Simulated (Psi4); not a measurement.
# UPBE/aug-cc-pVDZ run of SiHCl2O2 (SMILES [O][Si](O)(Cl)Cl)

What is the vertical doublet–quartet gap of SiHCl2O2 at UPBE/aug-cc-pVDZ? The job is set up through a Python script.

The calculation is run with Psi4 1.11.

## Step 1: The molecule

SiHCl2O2: 6 atoms, total charge 0, spin state doublet. As SMILES, `[O][Si](O)(Cl)Cl`. Geometry: relaxed at PBE0-D4/def2-TZVP. This is one conformer, not always the lowest.

Bond lengths: O1–Si2 1.648 Å, Si2–O3 1.616 Å, Si2–Cl4 2.015 Å, Si2–Cl5 2.031 Å, O3–H6 0.960 Å. Angles: O1–Si2–O3 113.7°, O1–Si2–Cl4 113.2°, O1–Si2–Cl5 98.7°, O3–Si2–Cl4 105.7°, O3–Si2–Cl5 114.0°, Cl4–Si2–Cl5 111.7°, Si2–O3–H6 117.6°.

## Step 2: A single-point energy at UPBE/aug-cc-pVDZ

cl2ho2si.py

```python
import psi4

psi4.set_memory('1600 MB')
psi4.set_num_threads(1)
psi4.set_output_file('output.dat', False)

mol = psi4.geometry("""
0 2
O     -1.226100     0.180900     1.211600
Si    -0.270900     0.041200    -0.123700
O      1.051900    -0.855800     0.114900
Cl    -1.218400    -0.789200    -1.696000
Cl     0.111400     2.012000    -0.434200
H      1.594100    -0.653200     0.881200
units angstrom
symmetry c1
""")

psi4.set_options({
    'basis': 'aug-cc-pVDZ',
    'reference': 'uks',
    'puream': True,
    'scf_type': 'pk',
    'dft_radial_points': 99,
    'dft_spherical_points': 590,
    'maxiter': 100,
})

e = psi4.energy('PBE')
print(f'PBE energy: {e:.10f} Eh')
for k, v in sorted(psi4.core.scalar_variables().items()):
    print(f'{k:45s} {v:18.10f}')
```

On the command line:

```console
python cl2ho2si.py
```

output.dat:

```text
[...]
  Running in c1 symmetry.
[...]
  Nuclear repulsion =  366.858493986013968
[...]
  Multiplicity = 2
[...]
  Nalpha       = 33
  Nbeta        = 32
[...]
    Number of basis functions: 136
[...]
   @UKS iter   1: -1359.65768405904487    5.22363e-01   8.99156e-03 ADIIS/DIIS
[...]
   @UKS iter  15: -1360.39761995454478   -1.56120e-07   8.10420e-07 DIIS
[...]
   @S^2 Observed:                7.527732829E-01
[...]
    Orbital Energies [Eh]
    ---------------------
    Alpha Occupied:
       1A   -100.717836     2A   -100.700353     3A    -65.555312
       4A    -18.835588     5A    -18.819062     6A     -9.218482
       7A     -9.201633     8A     -7.039992     9A     -7.034977
      10A     -7.032307    11A     -7.023547    12A     -7.016586
      13A     -7.015862    14A     -5.175024    15A     -3.588020
      16A     -3.586614    17A     -3.586087    18A     -0.975874
      19A     -0.919324    20A     -0.800502    21A     -0.779759
      22A     -0.548022    23A     -0.463168    24A     -0.414177
      25A     -0.399162    26A     -0.380312    27A     -0.350406
      28A     -0.338073    29A     -0.333261    30A     -0.326088
      31A     -0.313595    32A     -0.306986    33A     -0.293173
[...]
  @UKS Final Energy: -1360.39761995454478
   => Energetics <=
    Nuclear Repulsion Energy =            366.8584939860139684
    One-Electron Energy =               -2609.9651892126985331
    Two-Electron Energy =                 977.0568723236278856
    DFT Exchange-Correlation Energy =     -94.3477970514879303
    Empirical Dispersion Energy =           0.0000000000000000
    VV10 Nonlocal Energy =                  0.0000000000000000
    Total Energy =                      -1360.3976199545447798
  UHF NO Occupations:
  HONO-2 :   31  A 1.9996356
  HONO-1 :   32  A 1.9994427
[...]
 Multipole Moments:
 ------------------------------------------------------------------------------------
     Multipole            Electronic (a.u.)      Nuclear  (a.u.)        Total (a.u.)
 ------------------------------------------------------------------------------------
 L = 1.  Multiply by 2.5417464519 to convert [e a0] to [Debye]
 Dipole X            :         -1.4583840            2.1885029            0.7301189
 Dipole Y            :          1.6117550           -1.5203648            0.0913902
 Dipole Z            :         -2.3231351            2.4121152            0.0889801
 Magnitude           :                                                    0.7411769
[...]
```

The script printed:

```text
PBE energy: -1360.3976199545 Eh
CURRENT ENERGY                                  -1360.3976199545
CURRENT REFERENCE ENERGY                        -1360.3976199545
DD SOLVATION ENERGY                                 0.0000000000
DFT FUNCTIONAL TOTAL ENERGY                     -1360.3976199545
DFT TOTAL ENERGY                                -1360.3976199545
DFT VV10 ENERGY                                     0.0000000000
DFT XC ENERGY                                     -94.3477970515
GRID ELECTRONS ALPHA                               32.9999998318
GRID ELECTRONS BETA                                31.9999997612
GRID ELECTRONS TOTAL                               64.9999995929
NUCLEAR REPULSION ENERGY                          366.8584939860
ONE-ELECTRON ENERGY                             -2609.9651892127
PCM POLARIZATION ENERGY                             0.0000000000
PE ENERGY                                           0.0000000000
SCF ITERATION ENERGY                            -1360.3976199545
SCF ITERATIONS                                     15.0000000000
SCF TOTAL ENERGY                                -1360.3976199545
TWO-ELECTRON ENERGY                               977.0568723236
XC GRID RADIAL POINTS                              99.0000000000
XC GRID SPHERICAL POINTS                          590.0000000000
XC GRID TOTAL POINTS                           338072.0000000000
```

Run time: 62 s. Hardware: 1 thread of Intel Xeon Platinum 8488C (Sapphire Rapids), shared host; peak memory 1.1 GiB.

## Step 3: The quartet

calc.py

```python
import psi4

psi4.set_memory(1600000000)
psi4.set_num_threads(1)
psi4.core.set_output_file('run.log', False)

m = psi4.geometry("""
0 4
O     -1.226100     0.180900     1.211600
Si    -0.270900     0.041200    -0.123700
O      1.051900    -0.855800     0.114900
Cl    -1.218400    -0.789200    -1.696000
Cl     0.111400     2.012000    -0.434200
H      1.594100    -0.653200     0.881200
symmetry c1
""")

psi4.set_options({
    'reference': 'uks',
    'puream': True,
    'scf_type': 'pk',
    'dft_radial_points': 99,
    'dft_spherical_points': 590,
    'maxiter': 100,
})

result, w = psi4.energy('pbe/aug-cc-pVDZ', molecule=m, return_wfn=True)
print(f'pbe/aug-cc-pVDZ energy: {result:.10f} Eh')
for k, v in sorted(psi4.core.scalar_variables().items()):
    print(f'{k:45s} {v:18.10f}')
```

On the command line:

```console
python calc.py
```

run.log:

```text
[...]
  Running in c1 symmetry.
[...]
  Nuclear repulsion =  366.858493986013968
[...]
  Multiplicity = 4
[...]
  Nalpha       = 34
  Nbeta        = 31
[...]
    Number of basis functions: 136
[...]
   @UKS iter   1: -1359.20081630409277    9.79231e-01   9.78650e-03 DIIS/ADIIS
[...]
   @UKS iter  17: -1360.16041346740099   -1.56272e-08   2.85323e-07 DIIS
[...]
   @S^2 Observed:                3.756474974E+00
[...]
    Orbital Energies [Eh]
    ---------------------
    Alpha Occupied:
       1A   -100.758414     2A   -100.741589     3A    -65.557087
       4A    -18.921333     5A    -18.855523     6A     -9.258584
       7A     -9.242697     8A     -7.079546     9A     -7.075953
      10A     -7.073455    11A     -7.063917    12A     -7.061097
      13A     -7.055612    14A     -5.182501    15A     -3.595144
      16A     -3.593877    17A     -3.593599    18A     -1.014242
      19A     -0.989637    20A     -0.839840    21A     -0.820355
      22A     -0.574878    23A     -0.501503    24A     -0.456762
      25A     -0.451363    26A     -0.427280    27A     -0.402711
      28A     -0.388194    29A     -0.380905    30A     -0.375111
      31A     -0.358323    32A     -0.357758    33A     -0.343271
      34A     -0.078330
[...]
  @UKS Final Energy: -1360.16041346740099
   => Energetics <=
    Nuclear Repulsion Energy =            366.8584939860139684
    One-Electron Energy =               -2607.5467650728483022
    Two-Electron Energy =                 974.7550235070245890
    DFT Exchange-Correlation Energy =     -94.2271658875910276
    Empirical Dispersion Energy =           0.0000000000000000
    VV10 Nonlocal Energy =                  0.0000000000000000
    Total Energy =                      -1360.1604134674009856
  UHF NO Occupations:
  HONO-2 :   32  A 1.0000000
  HONO-1 :   33  A 1.0000000
[...]
 Multipole Moments:
 ------------------------------------------------------------------------------------
     Multipole            Electronic (a.u.)      Nuclear  (a.u.)        Total (a.u.)
 ------------------------------------------------------------------------------------
 L = 1.  Multiply by 2.5417464519 to convert [e a0] to [Debye]
 Dipole X            :         -2.4884470            2.1885029           -0.2999441
 Dipole Y            :          1.8367989           -1.5203648            0.3164341
 Dipole Z            :         -2.7500263            2.4121152           -0.3379111
 Magnitude           :                                                    0.5516166
[...]
```

The script printed:

```text
pbe/aug-cc-pVDZ energy: -1360.1604134674 Eh
CURRENT ENERGY                                  -1360.1604134674
CURRENT REFERENCE ENERGY                        -1360.1604134674
DD SOLVATION ENERGY                                 0.0000000000
DFT FUNCTIONAL TOTAL ENERGY                     -1360.1604134674
DFT TOTAL ENERGY                                -1360.1604134674
DFT VV10 ENERGY                                     0.0000000000
DFT XC ENERGY                                     -94.2271658876
GRID ELECTRONS ALPHA                               34.0000020706
GRID ELECTRONS BETA                                30.9999998301
GRID ELECTRONS TOTAL                               65.0000019007
NUCLEAR REPULSION ENERGY                          366.8584939860
ONE-ELECTRON ENERGY                             -2607.5467650728
PCM POLARIZATION ENERGY                             0.0000000000
PE ENERGY                                           0.0000000000
SCF ITERATION ENERGY                            -1360.1604134674
SCF ITERATIONS                                     17.0000000000
SCF TOTAL ENERGY                                -1360.1604134674
TWO-ELECTRON ENERGY                               974.7550235070
XC GRID RADIAL POINTS                              99.0000000000
XC GRID SPHERICAL POINTS                          590.0000000000
XC GRID TOTAL POINTS                           338072.0000000000
```

Run time: 66 s. Hardware: 1 thread of Intel Xeon Platinum 8488C (Sapphire Rapids), shared host; peak memory 1.1 GiB.

## Step 4: What came out

At UPBE/aug-cc-pVDZ:

| quantity | value |
| --- | --- |
| doublet: total energy | -1360.39762 Eh |
| doublet: dipole moment | 1.88 D |
| doublet: HOMO energy (highest over α and β) | -7.60 eV |
| doublet: LUMO energy (lowest over α and β) | -6.92 eV |
| doublet: ⟨S²⟩ | 0.753 |
| quartet: total energy | -1360.16041 Eh |
| quartet: dipole moment | 1.40 D |
| quartet: HOMO energy (highest over α and β) | -2.13 eV |
| quartet: ⟨S²⟩ | 3.756 |
| vertical energy of the quartet above the doublet | 6.455 eV |

What this shows: At this shape the quartet lies 6.45 eV (149 kcal/mol) above the doublet.
